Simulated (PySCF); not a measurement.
# C₃H₇ClGe: geometry, electronic excitations

Wanted: the electronic excitations of C₃H₇ClGe (`[Cl][GeH]1[CH2]C[CH2]1`), by calculation.

Computed with PySCF 2.14.0, with density-fitted response routines of our own, on a single molecule in the gas phase. Atoms count from 0, in the outputs and in this text.

### 1 Starting geometry

12 atoms, charge 0, multiplicity 1; geometry from: GFN2-xTB. The atoms were then displaced at random by about 0.01 Å, so the start is not that level's minimum.

Bonds of the start (Å): Cl0–Ge1 2.10, Ge1–C2 2.01, C2–C3 1.59, C3–C4 1.52, C4–Ge1 2.01, Ge1–H5 1.54, C2–H6 1.08, C2–H7 1.06, C3–H8 1.12, C3–H9 1.07, C4–H10 1.10, C4–H11 1.08.

### 2 Optimising the geometry at PBE0-D3(BJ)/def2-SVP

Job settings and geometry (Å):

```
{"job": {"xc": "PBE0", "basis": "def2-SVP", "d3": "d3bj", "grid": 1, "shake": 0.01, "kind": "geom"}, "charge": 0, "multiplicity": 1}
Cl    -0.761920     2.144100    -2.175700
Ge    -0.626330     1.203590    -0.297850
C     -0.940360    -0.780120    -0.230650
C      0.446990    -0.924820     0.528770
C      1.143140     0.377420     0.180960
H     -1.335760     2.118440     0.719080
H     -0.853140    -1.214020    -1.219670
H     -1.760130    -1.206700     0.283950
H      0.225580    -0.971150     1.624170
H      0.969160    -1.820760     0.255890
H      1.751560     0.773870     1.006500
H      1.780890     0.271870    -0.684480
```

Run with:

```console
OMP_NUM_THREADS=1 python probes_run.py task.json out
```

The driver reads the jobs from task.json and runs them one after another.

The log of the run:

```text
step   0  E = -2654.71481385  max force = 0.041727
step   1  E = -2654.71823316  max force = 0.020428
step   2  E = -2654.72094001  max force = 0.005700
step   3  E = -2654.72158327  max force = 0.001796
step   4  E = -2654.72178280  max force = 0.001863
step   5  E = -2654.72195488  max force = 0.001869
step   6  E = -2654.72200580  max force = 0.001152
step   7  E = -2654.72203185  max force = 0.000333
step   8  E = -2654.72203641  max force = 0.000138
optimisation converged
```

Wall time 43 s (1 thread of Intel Xeon 6975P-C, shared host); peak memory 0.52 GiB.

Along the way:

```
step  energy from step 0 (eV)  largest force component (eV/Å)
   0                   0.0000                          2.1457
   1                  -0.0930                          1.0505
   2                  -0.1667                          0.2931
   3                  -0.1842                          0.0924
   4                  -0.1896                          0.0958
   5                  -0.1943                          0.0961
   6                  -0.1957                          0.0592
   7                  -0.1964                          0.0171
   8                  -0.1965                          0.0071
```

Distances of close pairs at the start and the end, largest changes first:

```
   bond  before (Å)  after (Å)  change (Å)
Cl0–Ge1       2.105      2.173      +0.069
 Ge1–C4       2.011      1.968      -0.043
 Ge1–C2       2.010      1.967      -0.042
  C2–H7       1.058      1.098      +0.041
  C2–C3       1.588      1.550      -0.038
  C3–C4       1.517      1.551      +0.034
  C3–H9       1.072      1.103      +0.030
 C4–H11       1.080      1.101      +0.021
```

The end geometry stands in the next job.

```
                         at the end point                value
  point group (found at 0.08 Å tolerance)                   Cs
rotational constants (GHz, main isotopes)  5.953, 1.661, 1.594
                        dipole moment (D)                 2.30
```

### 3 Excited states and response: PBE0/aug-cc-pVDZ

Job settings and geometry (Å):

```
{"job": {"kind": "uv", "xc": "PBE0", "basis": "aug-cc-pVDZ"}, "charge": 0, "multiplicity": 1}
Cl    -0.898525     1.103384    -2.827312
Ge    -0.863203     0.746413    -0.684016
C     -0.539578    -1.105827    -0.105567
C      0.550389    -0.543643     0.842943
C      0.892288     0.826240     0.201995
H     -2.045087     1.534255    -0.090901
H     -0.107874    -1.673440    -0.944184
H     -1.337635    -1.703910     0.354765
H      0.124450    -0.388059     1.847378
H      1.420422    -1.209534     0.968450
H      1.141257     1.645563     0.889971
H      1.686402     0.744547    -0.555953
```

Level: TDDFT PBE0/aug-cc-pVDZ, vertical, gas phase, core orbitals frozen in the response.

The log of the run:

```text
coarse grid: 46576 points
cycle   1  E = -2655.1352964294  dE = -1.753e-01  |g| = 4.485e-01  |ddm| = 7.546e+00
cycle   2  E = -2655.1051764471  dE =  3.012e-02  |g| = 5.533e-01  |ddm| = 2.468e+00
cycle   3  E = -2655.1895612892  dE = -8.438e-02  |g| = 4.649e-02  |ddm| = 1.354e+00
cycle   4  E = -2655.1901132369  dE = -5.519e-04  |g| = 1.999e-02  |ddm| = 1.528e-01
cycle   5  E = -2655.1902219611  dE = -1.087e-04  |g| = 4.964e-03  |ddm| = 5.262e-02
cycle   6  E = -2655.1902297736  dE = -7.813e-06  |g| = 9.299e-04  |ddm| = 1.266e-02
final grid: 96016 points
cycle   7  E = -2655.1902663390  dE = -3.416e-08  |g| = 9.829e-04  |ddm| = 1.117e-02
cycle   8  E = -2655.1902662147  dE =  1.242e-07  |g| = 1.184e-03  |ddm| = 4.842e-03
cycle   9  E = -2655.1902666130  dE = -3.983e-07  |g| = 1.219e-04  |ddm| = 2.702e-03
cycle  10  E = -2655.1902666174  dE = -4.346e-09  |g| = 1.433e-05  |ddm| = 2.877e-04
cycle  11  E = -2655.1902666174  dE = -5.275e-11  |g| = 3.891e-06  |ddm| = 4.711e-05
converged SCF energy = -2655.1902666174

Static polarisability (au): isotropic 80.013, principal 70.903 71.613 97.522

Singlet excitations
state   eV       nm        f      main configurations
  1   6.3782    194.4   0.00606   H->L 0.86, H->L+1 0.10
  2   6.5308    189.8   0.03477   H-1->L 0.84
  3   6.8992    179.7   0.05477   H->L+1 0.48, H-1->L+2 0.42
  4   6.9465    178.5   0.01131   H-1->L+2 0.50, H->L+1 0.37
  5   6.9985    177.2   0.09238   H->L+2 0.88
  6   7.0686    175.4   0.00339   H-1->L+1 0.81, H-1->L 0.09
  7   7.1641    173.1   0.01685   H->L+3 0.94
  8   7.3080    169.7   0.05498   H-1->L+3 0.88
  9   7.3974    167.6   0.00053   H->L+4 0.95
 10   7.5343    164.6   0.00448   H-1->L+4 0.87

Triplet excitations (Tamm-Dancoff, eV): 5.9258 6.0072 6.3816 6.5939
```

Wall time 22 s (1 thread of Intel Xeon 6975P-C, shared host); peak memory 0.79 GiB.

Frontier orbitals and where they lie:

```
orbital     eV                         atoms
 HOMO−3  -9.33    Cl0 66 %, Ge1 11 %, C4 8 %
 HOMO−2  -9.17     Cl0 64 %, C3 9 %, Ge1 8 %
 HOMO−1  -8.04   Cl0 29 %, Ge1 14 %, C3 13 %
   HOMO  -7.91    Cl0 25 %, C2 24 %, C4 24 %
   LUMO  -0.28   Ge1 32 %, Cl0 15 %, H5 11 %
 LUMO+1   0.01  Ge1 12 %, H10 12 %, Cl0 12 %
 LUMO+2   0.04    Ge1 41 %, H7 11 %, H10 9 %
```

With each of the 10 states as a Gaussian band of 0.4 eV half-width at 1/e, the curve within the window shown has maxima at 176 nm (ε 8,600) L/(mol cm). Beyond the last state computed it falls off for lack of states. The curve at chosen wavelengths:

```tsv
nm	ε (L/mol/cm)
158	609
160	1115
162	1855
165	3397
167	4630
169	5901
171	7065
174	8297
176	8623
178	8514
180	8023
183	6805
185	5854
187	4912
189	4044
192	2938
194	2335
196	1827
198	1406
201	912
203	663
205	471
207	326
210	178
212	116
214	73
```

Ground-state properties from the same run:

```
           property  computed
  dipole moment (D)      2.57
polarisability (Å³)     11.86
 HOMO–LUMO gap (eV)      7.64
      −ε(HOMO) (eV)      7.91
```

### 4 Ultraviolet spectrum: PBE0/def2-TZVPD

Settings changed since step 3:

```diff
@@ -1,2 +1,2 @@
-{"job": {"kind": "uv", "xc": "PBE0", "basis": "aug-cc-pVDZ"}, "charge": 0, "multiplicity": 1}
+{"job": {"kind": "uv", "xc": "PBE0", "basis": "def2-TZVPD"}, "charge": 0, "multiplicity": 1}
 Cl    -0.898525     1.103384    -2.827312
```

Method: TDDFT PBE0/def2-TZVPD, vertical, gas phase, core orbitals frozen in the response.

The log of the run:

```text
coarse grid: 46576 points
cycle   1  E = -2655.1796423979  dE = -2.035e-01  |g| = 7.738e-01  |ddm| = 4.353e+00
cycle   2  E = -2655.1189992133  dE =  6.064e-02  |g| = 1.008e+00  |ddm| = 2.274e+00
cycle   3  E = -2655.2594654375  dE = -1.405e-01  |g| = 5.053e-02  |ddm| = 1.222e+00
cycle   4  E = -2655.2599677614  dE = -5.023e-04  |g| = 3.139e-02  |ddm| = 1.065e-01
cycle   5  E = -2655.2602114831  dE = -2.437e-04  |g| = 5.637e-03  |ddm| = 3.857e-02
cycle   6  E = -2655.2602181605  dE = -6.677e-06  |g| = 2.292e-03  |ddm| = 1.023e-02
final grid: 96016 points
cycle   7  E = -2655.2602275625  dE =  8.632e-07  |g| = 3.069e-03  |ddm| = 1.701e-02
cycle   8  E = -2655.2602254958  dE =  2.067e-06  |g| = 4.347e-03  |ddm| = 7.727e-03
cycle   9  E = -2655.2602298599  dE = -4.364e-06  |g| = 2.385e-04  |ddm| = 4.462e-03
cycle  10  E = -2655.2602298730  dE = -1.309e-08  |g| = 3.700e-05  |ddm| = 3.107e-04
cycle  11  E = -2655.2602298733  dE = -3.092e-10  |g| = 6.234e-06  |ddm| = 4.895e-05
converged SCF energy = -2655.2602298733

Static polarisability (au): isotropic 80.320, principal 71.281 72.029 97.649

Singlet excitations
state   eV       nm        f      main configurations
  1   6.4276    192.9   0.00774   H->L 0.97
  2   6.5816    188.4   0.03470   H-1->L 0.92
  3   6.9968    177.2   0.01124   H-1->L+1 0.96
  4   7.1256    174.0   0.10177   H->L+1 0.87
  5   7.2057    172.1   0.07236   H->L+2 0.95
  6   7.3496    168.7   0.00514   H-1->L+2 0.81, H-2->L 0.11
  7   7.4002    167.5   0.00737   H->L+3 0.95
  8   7.5652    163.9   0.05858   H-1->L+3 0.88
  9   7.7202    160.6   0.00000   H->L+4 0.96
 10   7.7487    160.0   0.07456   H-2->L 0.69, H-1->L+2 0.11

Triplet excitations (Tamm-Dancoff, eV): 5.9595 6.0337 6.4112 6.6497
```

Wall time 36 s (1 thread of Intel Xeon 6975P-C, shared host); peak memory 1.2 GiB.

Key values: HOMO -7.92 eV, LUMO -0.15 eV; lowest singlet 6.43 eV.

### 5 Run by run: electronic excitations

Excitations and ground-state properties, with basis size and wall time:

```
             run  lowest singlet (eV)  brightest (eV)      f  gap (eV)  α (Å³)  μ (D)  functions  time
PBE0/aug-cc-pVDZ                 6.38            7.00  0.092      7.64   11.86   2.57        195  22 s
 PBE0/def2-TZVPD                 6.43            7.13  0.102      7.76   11.90   2.51        274  36 s
```

### 6 Outcome

| quantity | value |
| --- | --- |
| point group | Cs |
| rotational constants (main isotopes) | 5.95, 1.66, 1.59 GHz |
| lowest singlet (PBE0/aug-cc-pVDZ) | 6.38 eV (194 nm), f = 0.006 |
| brightest single state of those computed | state 5, 7.00 eV, f = 0.092 |
| lowest triplet | 5.93 eV |
| range of the lowest singlet | 6.38 to 6.43 eV |

What this shows: Over 8 steps the energy fell by 0.197 eV; of the close pairs, Cl0–Ge1 changed most, 2.105 to 2.173 Å. The lowest singlet, at 6.38 eV, is HOMO→LUMO 0.86, HOMO→LUMO+1 0.10 and is weak; of the 10 states computed, the strongest absorption comes from state 5 at 7.00 eV. The lowest triplet lies 0.45 eV below the lowest singlet (triplets in Tamm-Dancoff, singlets in full TDDFT). The lowest singlet runs from 6.38 eV (PBE0/aug-cc-pVDZ) to 6.43 eV (PBE0/def2-TZVPD), while the orbital gap spans 7.64 to 7.76 eV. The lowest state need not be the same one in every run.
